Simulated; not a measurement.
# NbCd3 on several prototypes: ranking of structure types by relaxed energy in Python

Aim: a ranking of structure types by relaxed energy, for NbCd3 on several prototypes, run from a script.

Computed with an electronic-structure code, driven from Python. Level of theory: DFT PBE, plane waves, PAW.

**1. Starting point**

NbCd3 Pm-3m: It takes space group Pm-3m (No. 221, cubic). Conventional cell: a = 4.600 Å, b = 4.600 Å, c = 4.600 Å, α = 90.00°, β = 90.00°, γ = 90.00°. Around Nb (site symmetry m-3m) lie 6 Cd at 2.30 Å. Cd (site symmetry 4/mmm) has 2 Nb at 2.30 Å as nearest neighbours.

NbCd3 Fm-3m: Symmetry: Fm-3m, No. 225, cubic system. Conventional cell: a = 6.690 Å, b = 6.690 Å, c = 6.690 Å, α = 90.00°, β = 90.00°, γ = 90.00°. Nb (site symmetry m-3m) has 8 Cd at 2.90 Å as nearest neighbours. Around Cd (site symmetry m-3m) lie 8 Cd at 2.90 Å. Cd (site symmetry -43m) has 4 Nb at 2.90 Å and 4 Cd at 2.90 Å as nearest neighbours.

The script holds or builds the structure itself.

**2. Script**

Contents of prototypes_nbcd3.py:

```python
import warnings

import dft
import numpy as np
import spglib
from tabulate import tabulate


def reo3(a_site, b_site, a):
    return (
        dft.Lattice.cubic(a)
        .space_group(221)
        .atom(a_site, [0, 0, 0])
        .atom(b_site, [0.5, 0, 0])
    )


def cu3au(A, B, a):
    return (
        dft.Lattice.cubic(a)
        .space_group(221)
        .atom(A, [0, 0, 0])
        .atom(B, [0, 0.5, 0.5])
    )


def fe3al(a_site, b_site, a):
    return (
        dft.Lattice.fcc(a)
        .space_group(225)
        .atom(a_site, [0, 0, 0])
        .atom(b_site, [0.5, 0.5, 0.5])
        .atom(b_site, [0.25, 0.25, 0.25])
        .primitive()
    )


def run_phase(name, crystal):
    calc = crystal.calculation()
    calc = calc.functional('pbe').basis(460)
    calc = calc.kpoints(spacing=0.16)
    calc = calc.occupations('cold', width=0.05).stress()
    calc = calc.band_table()
    calc = calc.relax(force_tolerance=0.02, max_steps=40, cell=True)
    return calc.run(threads=1)


def pressure_gpa(outcome):
    return float(np.trace(outcome.report['stress_gpa']) / 3)


def space_group(outcome):
    sites = outcome.report['lattice']['sites']
    kinds = sorted({site['symbol'] for site in sites})
    cell = (outcome.lattice.cell_ang, [site['position_frac'] for site in sites], [kinds.index(site['symbol']) for site in sites])
    return spglib.get_spacegroup(cell, symprec=0.01)

warnings.simplefilter('ignore', dft.DeckWarning)

phases = {}
phases['ReO3'] = reo3('Nb', 'Cd', 4.6)
phases['Cu3Au'] = cu3au('Nb', 'Cd', 4.21)
phases['Fe3Al'] = fe3al('Nb', 'Cd', 6.69)

done = {}
for name, crystal in phases.items():
    done[name] = run_phase(name, crystal)
    print(f'{name}: {done[name].report["energy_sigma0_ev"]:.4f} eV, {len(done[name].lattice.sites)} atoms')

energy = {name: o.report['energy_sigma0_ev'] / len(o.lattice.sites) for name, o in done.items()}
lowest = min(energy.values())
rows = [(name, len(o.lattice.sites), 1000 * (energy[name] - lowest), pressure_gpa(o), space_group(o)) for name, o in done.items()]
rows.sort(key=lambda row: row[2])
print(tabulate(rows, headers=['phase', 'atoms', 'dE (meV/atom)', 'P (GPa)', 'space group'], floatfmt='.4f', tablefmt='github'))
print('lowest in energy:', rows[0][0])
```

**3. Launch**

Started as:

```bash
$ python prototypes_nbcd3.py
```

The log of the run:

```text
ReO3: -29310.7319 eV, 4 atoms
Cu3Au: -29315.1091 eV, 4 atoms
Fe3Al: -29314.0079 eV, 4 atoms
| phase   |   atoms |   dE (meV/atom) |   P (GPa) | space group   |
|---------|---------|-----------------|-----------|---------------|
| Cu3Au   |       4 |          0.0000 |    0.0168 | Pm-3m (221)   |
| Fe3Al   |       4 |        275.3075 |    0.0168 | Fm-3m (225)   |
| ReO3    |       4 |       1094.3028 |   -0.0011 | Pm-3m (221)   |
lowest in energy: Cu3Au
```

Wall time 2.7 min (1 thread of Intel Xeon Platinum 8488C (Sapphire Rapids), shared host); peak memory 0.65 GiB.

**4. The engine's runs**

From the records of these 3 runs:

```
run  space group at the end  energy from run 2 (meV/atom)  final volume (Å³/atom)  pressure (GPa)  SCF cycles in all  CPU time (s)
  1                   Pm-3m                       1094.30                   43.54            0.00                 82            89
  2                   Pm-3m                          0.00                   19.97            0.02                 34            35
  3                   Fm-3m                        275.31                   20.31            0.02                 34            37
```

Energies are extrapolated to zero smearing width, as in the script. 

**5. The relaxation of run 1, step by step**

The steps of the relaxation:

```
step  energy from step 1 (eV/cell)  largest force component (eV/Å)  pressure (GPa)  volume (Å³)
   1                        0.0000                          0.0000           46.39        97.34
   2                       -3.2178                          0.0000           24.96       112.28
   3                       -5.0630                          0.0000           12.51       128.67
   4                       -6.0053                          0.0000            5.05       146.59
   5                       -6.2749                          0.0000           -0.43       166.62
   6                       -6.2775                          0.0000            0.00       164.86
   7                       -6.3731                          0.0000            1.25       164.86
   8                       -6.4002                          0.0000            0.51       169.97
   9                       -6.4061                          0.0000            0.05       173.69
  10                       -6.4074                          0.0000            0.05       173.69
  11                       -6.4075                          0.0000            0.00       174.16
  12                       -6.4075                          0.0000            0.00       174.16
```

Step 1 is the start. Steps 7, 10, 12 each repeat the geometry before them on a plane-wave basis chosen anew, so the energy can jump there without any move.

|  | before | after | change |
| --- | --- | --- | --- |
| a (Å) | 4.600 | 5.585 | +21.4 % |
| b (Å) | 4.600 | 5.585 | +21.4 % |
| c (Å) | 4.600 | 5.585 | +21.4 % |
| volume (Å³/atom) | 24.33 | 43.54 | +78.9 % |
| shortest distance (Å) | 2.300 | 2.792 | +21.4 % |
| space group (0.01 Å) | Pm-3m | Pm-3m | same |

The run keeps the 48 symmetry operations of the start, so it could not have lowered the symmetry.

**6. How the relaxation of run 2 went**

Step by step:

| step | energy from step 1 (eV/cell) | largest force component (eV/Å) | pressure (GPa) | volume (Å³) |
| --- | --- | --- | --- | --- |
| 1 | 0.0000 | 0.0000 | 7.65 | 74.62 |
| 2 | -0.0042 | 0.0000 | -5.60 | 85.78 |
| 3 | -0.1137 | 0.0000 | -0.90 | 80.68 |
| 4 | -0.1162 | 0.0000 | 0.15 | 79.77 |
| 5 | -0.1162 | 0.0000 | 0.00 | 79.89 |
| 6 | -0.1179 | 0.0000 | 0.02 | 79.89 |

Step 1 is the start. Step 6 repeats the geometry before it on a plane-wave basis chosen anew for that cell, so its energy need not be comparable with the rows above.

|  | before | after | change |
| --- | --- | --- | --- |
| a (Å) | 4.210 | 4.307 | +2.3 % |
| b (Å) | 4.210 | 4.307 | +2.3 % |
| c (Å) | 4.210 | 4.307 | +2.3 % |
| volume (Å³/atom) | 18.65 | 19.97 | +7.1 % |
| shortest distance (Å) | 2.977 | 3.045 | +2.3 % |
| space group (0.01 Å) | Pm-3m | Pm-3m | same |

The run keeps the 48 symmetry operations of the start, so it could not have lowered the symmetry.

**7. What came out**

| quantity | value |
| --- | --- |
| runs compared | 3 |
| lowest | run 2 (Pm-3m) |
| next above it by | 275.3 meV/atom |

What this shows: Of those tried, run 2 (Pm-3m) is lowest; run 3 (Fm-3m) lies 275.3 meV/atom above it. In run 1, over 8 moves the cell grew by 78.9 % in volume, and the space group stayed Pm-3m. In run 2, over 4 moves the cell grew by 7.1 % in volume, and the space group stayed Pm-3m. Notes:
- Pressure is positive in compression.
- The cells are built on prototypes, so they need not be phases found in nature. Rows bear the name of their start, and a relaxation keeps or raises the symmetry. Differences under 10 to 15 meV an atom lie within the error of mesh and functional.
